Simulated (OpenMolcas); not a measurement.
# Ag³⁺ with 6 ligands (fluoride): CASSCF and CASPT2 levels and susceptibility, part 2 of 2

Aim: the ligand-field states of Ag³⁺ in this surrounding, its lowest levels with spin-orbit coupling and its magnetic susceptibility.

OpenMolcas 26.06; ANO-RCC-VDZP, DKH2, active space 8 electrons in 5 orbitals (4d), orbitals: per spin and parity. Surroundings: 6 ligands (fluoride) in tetragonal octahedron coordination (D4h) at 2 Å, the axial distance 1.900 Å. A charge of +0.5 e stands 2.6 Å behind each ligand. Ligand basis ANO-RCC-VDZP. Earlier steps stand in the parts before.

### Step 7. CASPT2: IPEA 0.25, imaginary shift 0.1 (closed shells correlated: none of the metal, with ligand shells; the Frozen line counts the rest)

a.inp reads:

```
>>> COPY JOB001 $Project.JobIph
&CASPT2
Multistate=10 1 2 3 4 5 6 7 8 9 10
NoMult
Frozen=12 12
IPEA=0.25
Imaginary=0.1
MaxIter=60
WThr=0.0 0.3 0.05
PrWF=0.5
NoMix
>>> COPY JOB002 $Project.JobIph
&CASPT2
Multistate=15 1 2 3 4 5 6 7 8 9 10 11 12 13 14 15
NoMult
Frozen=12 12
IPEA=0.25
Imaginary=0.1
MaxIter=60
WThr=0.0 0.3 0.05
PrWF=0.5
NoMix
```

What it wrote:

```text
Orbital specifications:
      -----------------------

      Symmetry species                           1   2
                                                ag  au
      Frozen orbitals                           12  12
      Inactive orbitals                         12  12
      Active orbitals                            5   0
      Secondary orbitals                        34  40
      Deleted orbitals                           0   0
      Number of basis functions                 63  64
Type of calculation                        SS-CASPT2
      Fock operator                              state-specific
      IPEA shift                                 0.25
      Real shift                                 0.00
      Imaginary shift                            0.10
      The input orbitals will be transformed to quasi-canonical
Reference energy:       -5909.9245238528
      E2 (Non-variational):      -1.5428473468
      Shift correction:          -0.0012614595
      E2 (Variational):          -1.5441088063
      Total energy:           -5911.4686326591
      Residual norm:              0.0000002168
      Reference weight:           0.71450
      Contributions to the CASPT2 correlation energy
      Active & Virtual Only:         -0.1181279744
      One Inactive Excited:          -0.1825913666
      Two Inactive Excited:          -1.2421280059
Reference energy:       -5909.8412684031
      E2 (Non-variational):      -1.5218090185
      Shift correction:          -0.0012642813
      E2 (Variational):          -1.5230732998
      Total energy:           -5911.3643417029
      Residual norm:              0.0000008766
      Reference weight:           0.71774
      Contributions to the CASPT2 correlation energy
      Active & Virtual Only:         -0.1132256572
      One Inactive Excited:          -0.1839427398
      Two Inactive Excited:          -1.2246406216
::    CASPT2 Root  1     Total energy:  -5911.46863266
::    CASPT2 Root  2     Total energy:  -5911.36434170
::    CASPT2 Root  3     Total energy:  -5911.35963063
::    CASPT2 Root  4     Total energy:  -5911.35963524
::    CASPT2 Root  5     Total energy:  -5911.33231270
::    CASPT2 Root  6     Total energy:  -5911.33231374
::    CASPT2 Root  7     Total energy:  -5911.31016163
::    CASPT2 Root  8     Total energy:  -5911.23798750
::    CASPT2 Root  9     Total energy:  -5911.23064944
::    CASPT2 Root 10     Total energy:  -5911.23064945
Orbital specifications:
      -----------------------

      Symmetry species                           1   2
                                                ag  au
      Frozen orbitals                           12  12
      Inactive orbitals                         12  12
      Active orbitals                            5   0
      Secondary orbitals                        34  40
      Deleted orbitals                           0   0
      Number of basis functions                 63  64
Type of calculation                        SS-CASPT2
      Fock operator                              state-specific
      IPEA shift                                 0.25
      Real shift                                 0.00
      Imaginary shift                            0.10
      The input orbitals will be transformed to quasi-canonical
Reference energy:       -5909.8782342688
      E2 (Non-variational):      -1.5616915841
      Shift correction:          -0.0013452692
      E2 (Variational):          -1.5630368533
      Total energy:           -5911.4412711221
      Residual norm:              0.0000005716
      Reference weight:           0.70903
      Contributions to the CASPT2 correlation energy
      Active & Virtual Only:         -0.1133934805
      One Inactive Excited:          -0.2124906952
      Two Inactive Excited:          -1.2358074085
Reference energy:       -5909.8669787673
      E2 (Non-variational):      -1.5683438668
      Shift correction:          -0.0015163364
      E2 (Variational):          -1.5698602033
      Total energy:           -5911.4368389706
      Residual norm:              0.0000003105
      Reference weight:           0.70326
      Contributions to the CASPT2 correlation energy
      Active & Virtual Only:         -0.1135190958
      One Inactive Excited:          -0.2158166009
      Two Inactive Excited:          -1.2390081701
::    CASPT2 Root  1     Total energy:  -5911.44127112
::    CASPT2 Root  2     Total energy:  -5911.43683897
::    CASPT2 Root  3     Total energy:  -5911.38145628
::    CASPT2 Root  4     Total energy:  -5911.33100096
::    CASPT2 Root  5     Total energy:  -5911.33213081
::    CASPT2 Root  6     Total energy:  -5911.33213084
::    CASPT2 Root  7     Total energy:  -5911.31123509
::    CASPT2 Root  8     Total energy:  -5911.31123510
::    CASPT2 Root  9     Total energy:  -5911.29119609
::    CASPT2 Root 10     Total energy:  -5911.20955140
::    CASPT2 Root 11     Total energy:  -5911.21132709
::    CASPT2 Root 12     Total energy:  -5911.20023219
::    CASPT2 Root 13     Total energy:  -5911.20023260
::    CASPT2 Root 14     Total energy:  -5911.20414723
::    CASPT2 Root 15     Total energy:  -5911.15311368
```

This run: 50 s of run time, 1 thread of Arm Neoverse V1, shared host.

SS-CASPT2: lowest energy less the reference's lowest, -1.5441 hartree; reference weights 0.678 to 0.718.

Spin-free states, with their symmetry labels:

| state | degeneracy | E (cm-1) |
| --- | --- | --- |
| 3B1 | 1 | 0 |
| 1A1 | 1 | 6005 |
| 1B1 | 1 | 6978 |
| singlet | 1 | 19133 |
| 3B2 | 1 | 22889 |
| 3E | 2 | 23923 |
| 3E | 2 | 29919 |
| 1E | 2 | 29959 |
| singlet | 1 | 30207 |
| singlet | 2 | 34545 |
| 3A2 | 1 | 34780 |
| singlet | 1 | 38943 |
| 3A2 | 1 | 50621 |
| 3E | 2 | 52231 |
| singlet | 1 | 56472 |
| singlet | 1 | 56862 |
| singlet | 1 | 58048 |
| singlet | 2 | 58907 |
| 1A1 | 1 | 69248 |

With spin-orbit coupling:

| E (cm-1) | Degeneracy | Label | 2S+1 | g |
| --- | --- | --- | --- | --- |
| 0 | 2 | E | 3 | 0.00 0.00 4.40 |
| 4 | 1 | B2 | 3 |  |
| 5930 | 1 | A1 | 1 |  |
| 6890 | 1 | B1 | 1 |  |
| 18990 | 1 |  | 1 |  |
| 22110 | 1 | B1 | 3 |  |
| 22450 | 2 | E | 3 | 0.00 0.00 2.34 |
| 23720 | 1 | B2 | 3 |  |
| 24060 | 1 | A1 | 3 |  |
| 24140 | 1 | A2 | 3 |  |
| 24480 | 2 | E | 3 | 0.00 0.00 0.69 |
| 24770 | 1 | B1 | 3 |  |
| 29420 | 1 | A2 | 3 |  |
| 29620 | 1 | A1 | 3 |  |
| 29720 | 2 | E | 3 | 0.00 0.00 0.02 |
| 30520 | 1 |  | 1 |  |
| 30910 | 2 | E | 3 | 0.00 0.00 0.18 |
| 31260 | 1 | B2 | 3 |  |
| 31450 | 1 | B1 | 3 |  |
| 34340 | 2 |  | 1 | 0.00 0.00 0.82 |
| 35360 | 1 | A1 | 3 |  |
| 35730 | 2 |  | 3 | 0.00 0.00 2.23 |
| 39410 | 1 |  | 1 |  |
| 50680 | 1 | A1 | 3 |  |

Powder χT (cm³ K/mol): 0.98 at 2 K, 1.14 at 5 K, 1.18 at 10 K, 1.19 at 20 K, 1.20 at 50 K, 1.20 at 100 K, 1.20 at 150 K, 1.20 at 200 K, 1.21 at 250 K, 1.21 at 300 K.

### Step 8. The methods side by side

A. CASSCF
B. SS-CASPT2, IPEA 0.25, imaginary shift 0.1 (closed shells correlated: 4s 4p of the metal, with ligand shells; the Frozen line counts the rest)
C. SS-CASPT2, IPEA 0.25, imaginary shift 0.1 (closed shells correlated: none of the metal, with ligand shells; the Frozen line counts the rest)

| method | ground state | first state of that spin (cm-1) | first gap with spin-orbit (cm-1) | χT at 300 K |
| --- | --- | --- | --- | --- |
| A | 3B1 | 3B2 18270 | 11.4 | 1.25 |
| B | 3B1 | 3B2 22820 | 3.4 | 1.21 |
| C | 3B1 | 3B2 22890 | 3.8 | 1.21 |

### Step 9. Outcome

The summary covers parts 1 to 2.

| quantity | value |
| --- | --- |
| method | SS-CASPT2, IPEA 0.25, imaginary shift 0.1 (closed shells correlated: 4s 4p of the metal, with ligand shells; the Frozen line counts the rest) |
| spin-free ground state | 3B1, 1-fold in its orbital part |
| first state of the same spin within the active space | 3B2 at 22800 cm⁻¹ |
| lowest level | 2-fold E, g = 0.00, 0.00, 4.40 |
| next level | 3.4 cm⁻¹ |
| χT at 300 K | 1.21 cm³ K/mol |
| effective moment at 300 K | 3.11 μB |

Cost by method:

| method | time of its own steps | time with the reference |
| --- | --- | --- |
| A. CASSCF | 20 s | 20 s |
| B. SS-CASPT2, IPEA 0.25, imaginary shift 0.1, +4s 4p | 57 s | 77 s |
| C. SS-CASPT2, IPEA 0.25, imaginary shift 0.1, +none | 50 s | 69 s |

Times are of one thread on a shared host.

What this shows: The spin-free ground state (3B1) is 1-fold and keeps the highest spin of the shell. χT at 300 K is 1.21, against 1.00 cm³ K/mol for the spin alone, so orbital moment adds to it.
